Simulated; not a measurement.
# AlN2: one candidate structure, part 3 of 3

Aim: relax AlN2 from this start, Cr2B type (I4/mcm, No. 140), and see where it ends.

DFT PBE, scalar-relativistic, plane waves, PAW. The steps go on from the part before.

## Step 4: Full relaxation

input.yaml reads:

```yaml
crystal:
  lattice:
    - [-2.1430335022, 2.1430335022, 2.645375261]
    - [2.1430335022, -2.1430335022, 2.645375261]
    - [2.1430335022, 2.1430335022, -2.645375261]
  atoms:
    - { symbol: Al, position: [0.25, 0.25, 0.0] }
    - { symbol: Al, position: [0.75, 0.75, 0.0] }
    - { symbol: "N", position: [0.6092563659, 0.1092563659, 0.7185127319] }
    - { symbol: "N", position: [0.1092563659, 0.3907436341, 0.5] }
    - { symbol: "N", position: [0.3907436341, 0.8907436341, 0.2814872681] }
    - { symbol: "N", position: [0.8907436341, 0.6092563659, 0.5] }
basis:
  ecutwfc: 420
kpoints:
  mp_grid: { grid: [12, 12, 12] }
hamiltonian:
  xc: pbe
scf:
  occupations: { method: gaussian, width: 0.1 }
output:
  forces: true
  stress: true
  eigenvalues: true
relax:
  adjacent_minimum: "off"
  f_tol: 0.01
  max_steps: 80
  cell: { stress_tol: 0.05 }
```

Launch:

```bash
$ dft run input.yaml --threads 1 --pin off --max-ram 2560MiB --backend cpu --events-out ev --progress --plain --runs-dir out
```

Standard output:

```text
Warning: RAYON_NUM_THREADS=1 ignored (pool sized by the plan → 1); use --threads N
Engine: dft, aarch64-unknown-linux-gnu
Pseudopotentials: kind: paw
Pseudopotential: Al, paw, valence charge 3, recommended cutoff 420 eV (normal), Al.paw
Pseudopotential: N, paw, valence charge 5, recommended cutoff 420 eV (normal), N.paw
Functional definition: PBE
  parameter kappa = 0.804
  parameter beta = 0.06672455060314922
  exchange = pbe_x(kappa = kappa, mu = beta*pi^2/3)
  correlation = pbe_c(beta = beta)
Crystal: 6 atoms, lattice volume = 48.597 Å³
Basis set: ecut = 420 eV, 953 PW (Γ), exchange–correlation on 54×54×54 points (8 copies of the dense FFT grid, shifted against one another)
Bands: 19, of which v1, the nominal top of the filled ones, is band 13 counted from 1 (12 counted from 0)
Symmetry: 16 space group operations
Space group: I4/mcm (ITA 140), of the structure as read, at distance tolerance 3.6e-5 Å
k-points: 163 of 1728
Non-local potential: Al, projectors of the file, l = 0: 2, l = 1: 2, l = 2: 1
Non-local potential: N, projectors of the file, l = 0: 2, l = 1: 2, l = 2: 1
PAW form: soft (Blöchl's): semilocal exchange-correlation on the pseudo side does not see the compensation charge
PAW one-centre angular grid: Al, 110 points (default); XC on 64 Gauss nodes
PAW one-centre angular grid: N, 110 points (default); XC on 64 Gauss nodes
Initial density: superposition of atomic densities (neutral atoms: chi_scale 0, normalization atom), corrected by the library's trained network
Initial wavefunctions: pseudopotential atomic-orbital guess
Functional: x = pbe(κ = 0.804, μ = 0.2195149727645171), c = pbe(β = 0.06672455060314922)
SCF iter   1: F=—  HF=-2610.717374 eV  |F-HF|=—  |Δ(HF+E_count)|=         —  Δρ=1.70e-2  dr2=1.03e-1  ethr=1.77e-3  ⟨swp⟩=5.3  Hψ=16151  notcnv=0  defer=17
preconditioner: auto → Kerker (q_TF=auto, 2.458 Å⁻¹)  [metal: Δε(μ)=0.007 eV  Ē_g=14.275 eV  σ=0.100 eV  W_gap=0.04  n_scr=14 (ndim 8)  ℏωp=27.2 eV  f_vac=0.000  D(μ)=1.85/eV (n_scr^D=14)]
SCF iter   2: F=—  HF=-2610.697281 eV  |F-HF|=—  |Δ(HF+E_count)|=   2.01e-2  Δρ=8.56e-3  dr2=2.93e-2  ethr=3.95e-4  ⟨swp⟩=1.1  Hψ=4410  notcnv=0  defer=84
SCF iter   3: F=—  HF=-2610.690074 eV  |F-HF|=—  |Δ(HF+E_count)|=   7.21e-3  Δρ=1.41e-3  dr2=7.42e-4  ethr=1.13e-4  ⟨swp⟩=2.4  Hψ=4552  notcnv=0  defer=84
SCF iter   4: F=—  HF=-2610.689891 eV  |F-HF|=—  |Δ(HF+E_count)|=   1.83e-4  Δρ=2.27e-4  dr2=2.59e-5  ethr=2.85e-6  ⟨swp⟩=2.4  Hψ=4691  notcnv=0  defer=84
SCF iter   5: F=—  HF=-2610.689872 eV  |F-HF|=—  |Δ(HF+E_count)|=   1.91e-5  Δρ=6.42e-5  dr2=1.12e-6  ethr=9.98e-8  ⟨swp⟩=2.1  Hψ=4482  notcnv=0  defer=101
SCF iter   6: F=-2610.689872 eV  HF=-2610.689872 eV  |F-HF|=3.95e-9  |Δ(HF+E_count)|=   8.74e-8  Δρ=8.32e-6  dr2=1.59e-8  ethr=3.85e-10  ⟨swp⟩=9.5  Hψ=17615  notcnv=0
SCF 1 converged in 6 iterations: F = -2610.689872 eV  dr2 = 1.59e-8
relax step   1: F+E_penalty+E_count = -2610.68987201 eV  Δ(F+E_penalty+E_count) = +0.000e0 eV  max|allowed force component| = 2.920e-2 eV/Å  Δτ_max = 0.0000 Å  P = +0.354 GPa  Ω = 48.597 Å³  (6 SCF iters, dr2 threshold 1.00e-7 eV, accepted)
Crystal: 6 atoms, lattice volume = 48.645 Å³
Initial density: handed on by an earlier stage of this run
Initial wavefunctions: those handed on with the density
iter 1 solved again at ethr=5.75e-7 eV; its pass at ethr=3.10e-3 eV (dr2=1.50e-4 eV) is discarded
SCF iter   1: F=—  HF=-2610.690087 eV  |F-HF|=—  |Δ(HF+E_count)|=         —  Δρ=7.96e-4  dr2=1.35e-4  ethr=5.75e-7  ⟨swp⟩=2.2  Hψ=20077  notcnv=0
preconditioner: auto → Kerker (q_TF=auto, 2.458 Å⁻¹)  [metal: Δε(μ)=0.008 eV  Ē_g=14.326 eV  σ=0.100 eV  W_gap=0.04  n_scr=14 (ndim 8)  ℏωp=27.1 eV  f_vac=0.000  D(μ)=2.03/eV (n_scr^D=14)]
SCF iter   2: F=—  HF=-2610.690055 eV  |F-HF|=—  |Δ(HF+E_count)|=   3.19e-5  Δρ=4.27e-4  dr2=4.10e-5  ethr=5.17e-7  ⟨swp⟩=1.0  Hψ=3097  notcnv=0
iter 3 did not close the SCF: its close was put off for the readings that it lacked (scf_convergence_deferred on its scf_iter line)
SCF iter   3: F=-2610.690049 eV  HF=-2610.690049 eV  |F-HF|=8.59e-9  |Δ(HF+E_count)|=   5.93e-6  Δρ=4.47e-5  dr2=5.70e-7  ethr=1.58e-7  ⟨swp⟩=2.1  Hψ=4886  notcnv=0
iter 4 did not close the SCF: its close was put off for the readings that it lacked (scf_convergence_deferred on its scf_iter line)
SCF iter   4: F=-2610.690049 eV  HF=-2610.690049 eV  |F-HF|=3.06e-9  |Δ(HF+E_count)|=   5.21e-8  Δρ=8.81e-6  dr2=2.06e-8  ethr=2.19e-9  ⟨swp⟩=2.1  Hψ=5137  notcnv=0
iter 5 did not close the SCF: its close was put off for the readings that it lacked (scf_convergence_deferred on its scf_iter line)
SCF iter   5: F=-2610.690049 eV  HF=-2610.690049 eV  |F-HF|=2.18e-10  |Δ(HF+E_count)|=   1.80e-9  Δρ=1.59e-6  dr2=1.01e-9  ethr=7.92e-11  ⟨swp⟩=2.0  Hψ=4884  notcnv=0
SCF iter   6: F=-2610.690049 eV  HF=-2610.690049 eV  |F-HF|=4.55e-13  |Δ(HF+E_count)|=  1.05e-10  Δρ=2.42e-7  dr2=1.71e-11  ethr=3.89e-12  ⟨swp⟩=1.0  Hψ=8901  notcnv=0
SCF 2 converged in 6 iterations: F = -2610.690049 eV  dr2 = 1.71e-11
relax step   2: F+E_penalty+E_count = -2610.69004946 eV  Δ(F+E_penalty+E_count) = -1.775e-4 eV  max|allowed force component| = 6.617e-3 eV/Å  Δτ_max = 0.0019 Å  P = -0.043 GPa  Ω = 48.645 Å³  energy of the carried Pulay correction = -2.152e-4 eV  (6 SCF iters, dr2 threshold 6.00e-7 eV, accepted)
Crystal: 6 atoms, lattice volume = 48.641 Å³
iter 1 solved again at ethr=9.57e-8 eV; its pass at ethr=3.10e-3 eV (dr2=2.49e-5 eV) is discarded
SCF iter   1: F=—  HF=-2610.690800 eV  |F-HF|=—  |Δ(HF+E_count)|=         —  Δρ=3.38e-4  dr2=2.27e-5  ethr=9.57e-8  ⟨swp⟩=2.7  Hψ=19819  notcnv=0
preconditioner: auto → Kerker (q_TF=auto, 2.458 Å⁻¹)  [metal: Δε(μ)=0.011 eV  Ē_g=14.329 eV  σ=0.100 eV  W_gap=0.06  n_scr=14 (ndim 8)  ℏωp=27.1 eV  f_vac=0.000  D(μ)=2.04/eV (n_scr^D=14)]
SCF iter   2: F=—  HF=-2610.690784 eV  |F-HF|=—  |Δ(HF+E_count)|=   1.65e-5  Δρ=1.83e-4  dr2=7.10e-6  ethr=8.72e-8  ⟨swp⟩=1.0  Hψ=3097  notcnv=0
iter 3 did not close the SCF: its close was put off for the readings that it lacked (scf_convergence_deferred on its scf_iter line)
SCF iter   3: F=-2610.690783 eV  HF=-2610.690783 eV  |F-HF|=2.28e-9  |Δ(HF+E_count)|=   8.82e-7  Δρ=1.78e-5  dr2=8.45e-8  ethr=2.73e-8  ⟨swp⟩=2.1  Hψ=4974  notcnv=0
iter 4 did not close the SCF: its close was put off for the readings that it lacked (scf_convergence_deferred on its scf_iter line)
SCF iter   4: F=-2610.690783 eV  HF=-2610.690783 eV  |F-HF|=5.34e-10  |Δ(HF+E_count)|=   9.28e-9  Δρ=3.15e-6  dr2=3.22e-9  ethr=3.25e-10  ⟨swp⟩=2.1  Hψ=4932  notcnv=0
iter 5 did not close the SCF: its close was put off for the readings that it lacked (scf_convergence_deferred on its scf_iter line)
SCF iter   5: F=-2610.690783 eV  HF=-2610.690783 eV  |F-HF|=4.18e-11  |Δ(HF+E_count)|=  2.82e-10  Δρ=6.25e-7  dr2=1.70e-10  ethr=1.24e-11  ⟨swp⟩=2.0  Hψ=4856  notcnv=0
SCF iter   6: F=-2610.690783 eV  HF=-2610.690783 eV  |F-HF|=4.55e-13  |Δ(HF+E_count)|=  2.32e-11  Δρ=9.95e-8  dr2=3.35e-12  ethr=1.00e-12  ⟨swp⟩=1.0  Hψ=7311  notcnv=0
SCF 3 converged in 6 iterations: F = -2610.690783 eV  dr2 = 3.35e-12
relax step   3: F+E_penalty+E_count = -2610.69078289 eV  Δ(F+E_penalty+E_count) = -7.334e-4 eV  max|allowed force component| = 1.334e-2 eV/Å  Δτ_max = 0.0007 Å  P = +0.069 GPa  Ω = 48.641 Å³  energy of the carried Pulay correction = -1.982e-4 eV  (6 SCF iters, dr2 threshold 6.00e-7 eV, accepted)
[... 13 lines left out ...]
relax step   4: F+E_penalty+E_count = -2610.69068711 eV  Δ(F+E_penalty+E_count) = +9.578e-5 eV  max|allowed force component| = 1.187e-2 eV/Å  Δτ_max = 0.0005 Å  P = +0.061 GPa  Ω = 48.666 Å³  energy of the carried Pulay correction = -3.067e-4 eV  (6 SCF iters, dr2 threshold 4.49e-8 eV, accepted)
[... 13 lines left out ...]
relax step   5: F+E_penalty+E_count = -2610.69067709 eV  Δ(F+E_penalty+E_count) = +1.001e-5 eV  max|allowed force component| = 2.405e-5 eV/Å  Δτ_max = 0.0002 Å  P = +0.000 GPa  Ω = 48.670 Å³  energy of the carried Pulay correction = -3.243e-4 eV  (6 SCF iters, dr2 threshold 1.77e-8 eV, accepted)
[... 16 lines left out ...]
relax step   6: F+E_penalty+E_count = -2610.69094381 eV  Δ(F+E_penalty+E_count) = -2.667e-4 eV  max|allowed force component| = 1.069e-4 eV/Å  Δτ_max = 0.0000 Å  P = +0.009 GPa  Ω = 48.670 Å³  stress off target by 7.40e-2 GPa  SCF on the basis re-selected at this cell (its energy is not comparable with the rows above)  (8 SCF iters)
[... 15 lines left out ...]
relax step   7: F+E_penalty+E_count = -2610.69092535 eV  Δ(F+E_penalty+E_count) = +1.846e-5 eV  max|allowed force component| = 5.868e-6 eV/Å  Δτ_max = 0.0000 Å  P = +0.001 GPa  Ω = 48.674 Å³  energy of the carried Pulay correction = -2.029e-5 eV  (7 SCF iters, dr2 threshold 1.37e-8 eV, accepted)
iter 1 solved again at ethr=2.82e-8 eV; its pass at ethr=3.10e-3 eV (dr2=7.34e-6 eV) is discarded
SCF iter   1: F=—  HF=-2610.690957 eV  |F-HF|=—  |Δ(HF+E_count)|=         —  Δρ=1.42e-6  dr2=1.18e-10  ethr=2.82e-8  ⟨swp⟩=3.7  Hψ=24937  notcnv=0
eigensolver tolerance schedule: the retry pair's looser diagonalisation over-reported the residual by 61985.57 of it (diagonalisation noise at 1.30 of the residual, at the tolerance the schedule requests for it); recorded, not acted on — ethr = c·dr2/N_el stays at c = 1.0e-1
SCF iter   2: F=—  HF=-2610.690945 eV  |F-HF|=—  |Δ(HF+E_count)|=   1.28e-5  Δρ=7.48e-7  dr2=4.44e-11  ethr=1.00e-12  ⟨swp⟩=3.1  Hψ=7007  notcnv=0
iter 3 did not close the SCF: its close was put off for the readings that it lacked (scf_convergence_deferred on its scf_iter line)
SCF iter   3: F=-2610.690945 eV  HF=-2610.690945 eV  |F-HF|=3.59e-11  |Δ(HF+E_count)|=  1.28e-10  Δρ=3.51e-7  dr2=9.17e-12  ethr=1.00e-12  ⟨swp⟩=1.0  Hψ=3097  notcnv=0
iter 4 did not close the SCF: its close was put off for the readings that it lacked (scf_convergence_deferred on its scf_iter line)
SCF iter   4: F=-2610.690945 eV  HF=-2610.690945 eV  |F-HF|=0.00e0  |Δ(HF+E_count)|=  3.91e-11  Δρ=2.56e-8  dr2=9.32e-14  ethr=1.00e-12  ⟨swp⟩=1.0  Hψ=3097  notcnv=0
iter 5 did not close the SCF: its close was put off for the readings that it lacked (scf_convergence_deferred on its scf_iter line)
SCF iter   5: F=-2610.690945 eV  HF=-2610.690945 eV  |F-HF|=0.00e0  |Δ(HF+E_count)|=    0.00e0  Δρ=5.14e-9  dr2=7.53e-15  ethr=1.00e-12  ⟨swp⟩=1.0  Hψ=3097  notcnv=0
iter 6 did not close the SCF: its close was put off for the readings that it lacked (scf_convergence_deferred on its scf_iter line)
SCF iter   6: F=-2610.690945 eV  HF=-2610.690945 eV  |F-HF|=9.09e-13  |Δ(HF+E_count)|=  9.09e-13  Δρ=1.41e-9  dr2=4.67e-16  ethr=1.00e-12  ⟨swp⟩=1.0  Hψ=3097  notcnv=0
SCF iter   7: F=-2610.690945 eV  HF=-2610.690945 eV  |F-HF|=4.55e-13  |Δ(HF+E_count)|=    0.00e0  Δρ=2.95e-10  dr2=4.12e-17  ethr=1.00e-12  ⟨swp⟩=1.0  Hψ=6860  notcnv=0
SCF 8 converged in 7 iterations: F = -2610.690945 eV  dr2 = 4.12e-17
relax step   8: F+E_penalty+E_count = -2610.69094458 eV  Δ(F+E_penalty+E_count) = -1.923e-5 eV  max|allowed force component| = 6.858e-6 eV/Å  Δτ_max = 0.0000 Å  P = +0.001 GPa  Ω = 48.674 Å³  stress off target by 2.61e-3 GPa  SCF on the basis re-selected at this cell (its energy is not comparable with the rows above)  (7 SCF iters)
basis re-selected at this cell: Δ(F+E_penalty+E_count) = -1.923e-5 eV, ΔP = +0.000 GPa vs the last step (what re-selecting the basis moved, of the pressure what is left beyond the Pulay correction that the steps carried, after the strain that the cell walked since its last selection, with what the two solves' SCF thresholds leave and, on support functions, any second-order correction that the steps lacked; it is no measure of the basis error at this ecutwfc). This SCF's stress stands 2.61e-3 GPa from its target on what of the cell is left free (relax.cell.stress_tol is 5.00e-2 GPa) and its largest allowed force component is 6.86e-6 eV/Å (relax.f_tol is 1.00e-2 eV/Å): within both
SCF converged after 7 iterations
Free energy (F): -2610.690945 eV
Harris-Foulkes:  -2610.690945 eV  (|F-HF|=4.55e-13)
Internal energy: -2610.680745 eV  (E = F + TS)
E sigma→0 (E₀):  -2610.685845 eV
Entropy (-TS):   -0.010199 eV (-1.700 meV/atom)
Fermi energy:    10.957616 eV
--- Per-component energies (eV) ---
  E_band       = 75.350870
  E_kinetic    = 577.816134
  E_local      = -772.032966  (includes V_loc(G=0)·N_el)
  E_nonlocal   = 201.682150
  E_hartree    = 258.508076
  E_xc         = -322.003901
  E_vxc        = -366.718383  (∫ρ·V_xc dr)
  E_paw        = -1442.497510  (= ΣΔE_a)
  E_vpaw       = -82.412569  (= ΣTr[D̂ρ^β])
  E_aug_tail   = 0.000352  (compensation charges beyond the density's cutoff)
  E_ewald      = -1112.153081
  E_smearing   = -0.010199  (= −TS)
  E_closure    = 0.000000  (closes the sum)
  Σ components = -2610.690945   (vs F -2610.690945, Δ=0.00e0)
--- Forces (eV/Å), atoms counted from 1 ---
  atom   1  Al     0.00000000    -0.00000000     0.00000000
  atom   2  Al    -0.00000000    -0.00000000     0.00000000
  atom   3  N     -0.00000686    -0.00000686     0.00000000
  atom   4  N      0.00000686    -0.00000686    -0.00000000
  atom   5  N      0.00000686     0.00000686     0.00000000
  atom   6  N     -0.00000686     0.00000686    -0.00000000
  max |Σ_I F_I| component: 1.34e-17 eV/Å
--- Stress (GPa, compression-positive) ---
        0.000197      -0.000000       0.000000
       -0.000000       0.000197       0.000000
       -0.000000      -0.000000       0.002607
  P = ⅓ Tr σ = 0.0010 GPa (0.010 kbar)
--- Band table (eV; the first three rows and the last of 163) ---
  k-point 0: bands = ["-10.3657", "-7.6895", "0.0855", "0.0855", "2.2816", "4.4780", "5.0084", "5.0084", "5.4105", "6.1914", "6.9748", "8.2771", "8.2771", "13.2241", "14.6299", "15.8462", "18.4712", "21.0223", "21.0223"]
  k-point 1: bands = ["-10.3094", "-7.7388", "0.0048", "0.0624", "2.1131", "4.2947", "4.4813", "4.9389", "6.2871", "6.5498", "7.0051", "8.1397", "8.5780", "12.9958", "14.9109", "15.8399", "18.3203", "20.8186", "21.0597"]
  k-point 2: bands = ["-10.1480", "-7.8677", "-0.2786", "-0.2021", "2.0630", "3.8849", "4.2462", "4.9179", "7.1027", "7.2822", "7.3851", "7.8050", "9.3060", "12.3992", "15.6619", "15.7897", "18.0543", "20.3414", "20.4830"]
  k-point 162: bands = ["-9.0832", "-8.5213", "-1.2029", "-1.2029", "0.8559", "3.8510", "4.0658", "5.7590", "5.7590", "6.3309", "8.0578", "11.6129", "11.6129", "13.8783", "17.0682", "19.2505", "19.9668", "19.9668", "20.1947"]
--- Relaxed structure (6 steps of the walk, 6 accepted, 2 SCFs on fresh bases) ---
  F+E_penalty+E_count = -2610.69094458 eV   max|allowed force component| = 6.858e-6 eV/Å   (the final SCF, on the basis selected at the relaxed cell)
  cell:  # Å, volume = 48.6735 Å³
    - [-2.146919264997712, 2.146919264997712, 2.639984865636766]
    - [2.146919264997712, -2.146919264997712, 2.639984865636766]
    - [2.146919264997712, 2.146919264997712, -2.639984865636766]
  atoms:
    - { symbol: Al, position: [0.25, 0.25, 1.370198310385947e-20] }
    - { symbol: Al, position: [0.7500000000000001, 0.7500000000000001, 1.3701983103859512e-20] }
    - { symbol: N, position: [0.6090118188460889, 0.1090118188460888, 0.7180236376921778] }
    - { symbol: N, position: [0.10901181884608882, 0.3909881811539112, 0.5] }
    - { symbol: N, position: [0.3909881811539111, 0.8909881811539111, 0.28197636230782236] }
    - { symbol: N, position: [0.8909881811539112, 0.6090118188460888, 0.5] }
```

Wall time 59 s (1 thread of Arm Neoverse V2, shared host); peak memory 0.4 GiB.

Relaxation path:

| step | energy from step 1 (eV/cell) | largest force component (eV/Å) | pressure (GPa) | volume (Å³) |
| --- | --- | --- | --- | --- |
| 1 | 0.0000 | 0.0292 | 0.35 | 48.60 |
| 2 | -0.0002 | 0.0066 | -0.04 | 48.65 |
| 3 | -0.0009 | 0.0133 | 0.07 | 48.64 |
| 4 | -0.0008 | 0.0119 | 0.06 | 48.67 |
| 5 | -0.0008 | 0.0000 | 0.00 | 48.67 |
| 6 | -0.0011 | 0.0001 | 0.01 | 48.67 |
| 7 | -0.0011 | 0.0000 | 0.00 | 48.67 |
| 8 | -0.0011 | 0.0000 | 0.00 | 48.67 |

Step 1 is the start. Steps 6, 8 each repeat the geometry before them on a plane-wave basis chosen anew, so the energy can jump there without any move.

Lengths and angles in the start's conventional setting:

|  | before | after | change |
| --- | --- | --- | --- |
| a (Å) | 4.286 | 4.294 | +0.2 % |
| b (Å) | 4.286 | 4.294 | +0.2 % |
| c (Å) | 5.291 | 5.280 | -0.2 % |
| volume (Å³/atom) | 8.10 | 8.11 | +0.2 % |
| shortest distance (Å) | 1.324 | 1.324 | 0.0 % |
| space group (0.01 Å) | I4/mcm | I4/mcm | same |

Forces and stress were held to the start's 16 operations: a distortion of lower symmetry was not tested.

## Step 5: Changing settings: occupations.method tetrahedron_uncorrected, width left out

input.yaml reads:

```yaml
crystal:
  lattice:
    - [-2.146919265, 2.146919265, 2.6399848656]
    - [2.146919265, -2.146919265, 2.6399848656]
    - [2.146919265, 2.146919265, -2.6399848656]
  atoms:
    - { symbol: Al, position: [0.25, 0.25, 0.0] }
    - { symbol: Al, position: [0.75, 0.75, 0.0] }
    - { symbol: "N", position: [0.6090118188, 0.1090118188, 0.7180236377] }
    - { symbol: "N", position: [0.1090118188, 0.3909881812, 0.5] }
    - { symbol: "N", position: [0.3909881812, 0.8909881812, 0.2819763623] }
    - { symbol: "N", position: [0.8909881812, 0.6090118188, 0.5] }
basis:
  ecutwfc: 420
kpoints:
  mp_grid: { grid: [12, 12, 12] }
hamiltonian:
  xc: pbe
scf:
  occupations: { method: tetrahedron_uncorrected }
output:
  forces: true
  eigenvalues: true
  stress: true
```

Launch:

```bash
$ dft run input.yaml --threads 1 --pin off --max-ram 2560MiB --backend cpu --events-out ev --progress --plain --runs-dir out
```

Standard output, cut to the lines that bear on the results:

```text
Warning: RAYON_NUM_THREADS=1 ignored (pool sized by the plan → 1); use --threads N
[...]
Pseudopotentials: kind: paw
Pseudopotential: Al, paw, valence charge 3, recommended cutoff 420 eV (normal), Al.paw
Pseudopotential: N, paw, valence charge 5, recommended cutoff 420 eV (normal), N.paw
Functional definition: PBE
[...]
Crystal: 6 atoms, lattice volume = 48.674 Å³
[...]
  atom   6  N      0.01699106    -0.01699106     0.00000000
[...]
--- Stress (GPa, compression-positive) ---
        0.372975       0.000000       0.000000
        0.000000       0.372975       0.000000
        0.000000       0.000000      -0.287642
  P = ⅓ Tr σ = 0.1528 GPa (1.528 kbar)
--- Band table (eV; the first three rows and the last of 163) ---
  k-point 0: bands = ["-10.3634", "-7.6866", "0.0888", "0.0888", "2.2841", "4.4774", "5.0125", "5.0125", "5.4134", "6.1956", "6.9756", "8.2765", "8.2765", "13.2292", "14.6291", "15.8468", "18.4730", "21.0227", "21.0227"]
[...]
```

Run time: 6.6 s. Hardware: 1 thread of Arm Neoverse V2, shared host; peak memory 0.36 GiB.

| run | ending | energy change | pressure (GPa) | gap (eV) | force (eV/Å) | cycles | time |
| --- | --- | --- | --- | --- | --- | --- | --- |
| step 4 | converged | 0 | 0.0 | 0.00 | 0.00 | - | 59 s |
| variant | converged | +8.4 meV/atom (σ→0) | 0.2 | 0.00 | 0.02 | 6 | 6.6 s |

Changing the smearing moves the energy by +8.4 meV/atom (σ→0 values), and the largest force goes from 0.00 to 0.02 eV/Å.

## Step 6: Results

What follows sums up all 3 parts. Changes of volume or cell count from the first structure of part 1.

Formation energies count from the elements, computed with the same settings in runs not shown here.

```
                          quantity                                                                      value
               cell (conventional)  a = 4.294 Å, b = 4.294 Å, c = 5.280 Å, α = 90.00°, β = 90.00°, γ = 90.00°
                       space group                                                           I4/mcm (No. 140)
                            volume                                                               8.11 Å³/atom
                   gap on the mesh                                                               none (metal)
formation energy from the elements                                                             +0.062 eV/atom
```

What this shows: The space group stayed I4/mcm, and from the first guess the volume went from 9.85 to 8.11 Å³/atom. The formation energy of +0.06 eV/atom is positive, so the elements lie lower than this structure; another structure of the compound can lie lower. The final runs have no spin polarisation, so no magnetic state was tried and one may lie lower.
